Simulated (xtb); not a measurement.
# GFN0-xTB run of C2H2BFZn (SMILES C#C[BH][Zn][F])

Aim: the vertical singlet–triplet gap of C2H2BFZn at GFN0-xTB, from 2 runs. 

The results are computed with xtb 6.7.1.

19 further runs of the same task are left out: 19 set aside as unsound or not needed.

### Step 1. The system as given

C2H2BFZn: 7 atoms, total charge 0, spin state singlet. SMILES: `C#C[BH][Zn][F]`. The shape comes from GFN2-xTB, which is rough for such elements, and wasn't checked as a minimum.

Bond lengths: C1–C2 1.212 Å, C2–B3 1.480 Å, B3–Zn4 2.015 Å, Zn4–F5 1.741 Å, C1–H6 1.052 Å, B3–H7 1.164 Å. Angles: C1–C2–B3 178.3°, C2–B3–Zn4 110.4°, B3–Zn4–F5 138.4°, C2–C1–H6 179.7°, C2–B3–H7 120.1°, Zn4–B3–H7 129.5°.

### Step 2. Energy and forces at GFN0-xTB

The input, mol.xyz:

```xyz
7

C      0.273260     0.157360     1.830190
C      0.300290    -0.321110     0.716610
B      0.313370    -0.870380    -0.657710
Zn    -0.552370     0.422430    -1.938330
F     -1.364010     1.961670    -1.885860
H      0.250840     0.567580     2.798870
H      0.778620    -1.917550    -0.863790
```

Launch:

```bash
$ xtb mol.xyz --gfn 0 --grad -c 0 | tee out.txt
```

Output:

```text
* xtb version 6.7.1
[...]
          :  # basis functions                  24          :
[...]
          :  # electrons                        22          :
[...]
 Zeroth order Hamiltonian       ...        0 min,  0.000 sec ( 13.559%)
[...]
         ::                     SUMMARY                     ::
         :::::::::::::::::::::::::::::::::::::::::::::::::::::
         :: total energy             -11.335809414098 Eh    ::
         :: gradient norm              0.032661014015 Eh/a0 ::
         :: HOMO-LUMO gap              2.185078724220 eV    ::
         ::.................................................::
         :: H0 energy                -11.459681726095 Eh    ::
         :: repulsion energy           0.177855682111 Eh    ::
         :: electrostat energy        -0.039695088497 Eh    ::
         :: -> Gsolv                   0.000000000000 Eh    ::
         ::    -> Gsasa                0.000000000000 Eh    ::
         ::    -> Gshift               0.000000000000 Eh    ::
         :: dispersion energy         -0.001477802970 Eh    ::
         :: short-range corr.         -0.012810478647 Eh    ::
         :: add. restraining           0.000000000000 Eh    ::
         :: total charge               0.000000000000 e     ::
         :::::::::::::::::::::::::::::::::::::::::::::::::::::
[...]
        11        2.0000           -0.3809320             -10.3657 (HOMO)
        12                         -0.3006319              -8.1806 (LUMO)
[...]
     #   Z          covCN         q      C6AA      α(0)
     1   6 C        1.909    -0.209    37.850     9.924
     2   6 C        1.913     0.097    29.190     8.715
     3   5 B        2.750     0.024    35.934     9.781
     4  30 Zn       1.603    -0.141   121.671    21.651
     5   9 F        0.674    -0.119    10.496     3.734
     6   1 H        0.928     0.214     1.031     1.588
     7   1 H        0.941     0.134     1.500     1.915
[...]
     #   Z sym  total        # sym  WBO       # sym  WBO       # sym  WBO
 ---------------------------------------------------------------------------
     1   6 C    3.952 --     2 C    2.777     6 H    0.964     3 B    0.103
     2   6 C    3.851 --     1 C    2.777     3 B    0.981
     3   5 B    2.916 --     2 C    0.981     4 Zn   0.914     7 H    0.865
                             1 C    0.103
     4  30 Zn   1.705 --     3 B    0.914     5 F    0.591
     5   9 F    0.640 --     4 Zn   0.591
     6   1 H    0.986 --     1 C    0.964
     7   1 H    0.919 --     3 B    0.865
 ---------------------------------------------------------------------------
[...]
          | TOTAL ENERGY              -11.335809414098 Eh   |
          | GRADIENT NORM               0.032661014015 Eh/α |
          | HOMO-LUMO GAP               2.185078724220 eV   |
           -------------------------------------------------
[...]
```

Standard error:

```text
normal termination of xtb
```

It took 0.025 s on 1 thread of Intel Xeon Platinum 8375C at 2.90GHz (Ice Lake), shared host.

### Step 3. The triplet, same level

The input, struc.xyz:

```xyz
7
C2H2BFZn
C      0.27326     0.15736     1.83019
C      0.30029    -0.32111     0.71661
B      0.31337    -0.87038    -0.65771
Zn    -0.55237     0.42243    -1.93833
F     -1.36401     1.96167    -1.88586
H      0.25084     0.56758     2.79887
H      0.77862    -1.91755    -0.86379
```

Launch:

```bash
$ xtb struc.xyz --grad --gfn0 -u 2 | tee struc.out
```

Output, shortened:

```text
* xtb version 6.7.1
[...]
          :  # basis functions                  24          :
[...]
          :  # electrons                        22          :
[...]
 Zeroth order Hamiltonian       ...        0 min,  0.000 sec ( 13.899%)
[...]
         ::                     SUMMARY                     ::
         :::::::::::::::::::::::::::::::::::::::::::::::::::::
         :: total energy             -11.255509248553 Eh    ::
         :: gradient norm              0.089390679551 Eh/a0 ::
         :: HOMO-LUMO gap              1.687975453457 eV    ::
         ::.................................................::
         :: H0 energy                -11.379381560550 Eh    ::
         :: repulsion energy           0.177855682111 Eh    ::
         :: electrostat energy        -0.039695088497 Eh    ::
         :: -> Gsolv                   0.000000000000 Eh    ::
         ::    -> Gsasa                0.000000000000 Eh    ::
         ::    -> Gshift               0.000000000000 Eh    ::
         :: dispersion energy         -0.001477802970 Eh    ::
         :: short-range corr.         -0.012810478647 Eh    ::
         :: add. restraining           0.000000000000 Eh    ::
         :: total charge               0.000000000000 e     ::
         :::::::::::::::::::::::::::::::::::::::::::::::::::::
[...]
        12        1.0000           -0.3006319              -8.1806 (HOMO)
        13                         -0.2385999              -6.4926 (LUMO)
[...]
     #   Z sym  total        # sym  WBO       # sym  WBO       # sym  WBO
 ---------------------------------------------------------------------------
     1   6 C    3.840 --     2 C    2.522     6 H    0.964     3 B    0.253
     2   6 C    3.842 --     1 C    2.522     3 B    1.195     4 Zn   0.116
     3   5 B    2.932 --     2 C    1.195     7 H    0.856     4 Zn   0.581
                             1 C    0.253
     4  30 Zn   1.537 --     5 F    0.701     3 B    0.581     2 C    0.116
     5   9 F    0.749 --     4 Zn   0.701
     6   1 H    0.986 --     1 C    0.964
     7   1 H    0.930 --     3 B    0.856
 ---------------------------------------------------------------------------
[...]
          | TOTAL ENERGY              -11.255509248553 Eh   |
          | GRADIENT NORM               0.089390679551 Eh/α |
          | HOMO-LUMO GAP               1.687975453457 eV   |
           -------------------------------------------------
[...]
```

Standard error:

```text
normal termination of xtb
```

It took 0.025 s on 1 thread of Intel Xeon Platinum 8375C at 2.90GHz (Ice Lake), shared host.

### Step 4. Summary of results

At GFN0-xTB:

```
                                        quantity         value
                           singlet: total energy  -11.33581 Eh
                          singlet: dipole moment        4.28 D
                            singlet: HOMO energy     -10.37 eV
                            singlet: LUMO energy      -8.18 eV
                          singlet: HOMO–LUMO gap       2.19 eV
                      singlet: dispersion energy  -3.88 kJ/mol
               singlet: largest force on an atom    0.819 eV/Å
         singlet: mean polarisability (D4 model)    57.3 bohr³
                           triplet: total energy  -11.25551 Eh
                          triplet: dipole moment        7.03 D
            triplet: HOMO energy (partly filled)      -8.18 eV
                            triplet: LUMO energy      -6.49 eV
                      triplet: dispersion energy  -3.88 kJ/mol
               triplet: largest force on an atom    3.684 eV/Å
         triplet: mean polarisability (D4 model)    57.3 bohr³
vertical energy of the triplet above the singlet      2.185 eV
```

In words: The method runs without spin polarisation, so open shells lack the exchange term that lowers high spin: such gaps come out too high and can have the wrong sign. The largest force (singlet) is 0.82 eV/Å: the shape isn't a stationary point for this species at this level. At this shape the triplet lies 2.19 eV (50 kcal/mol) above the singlet.
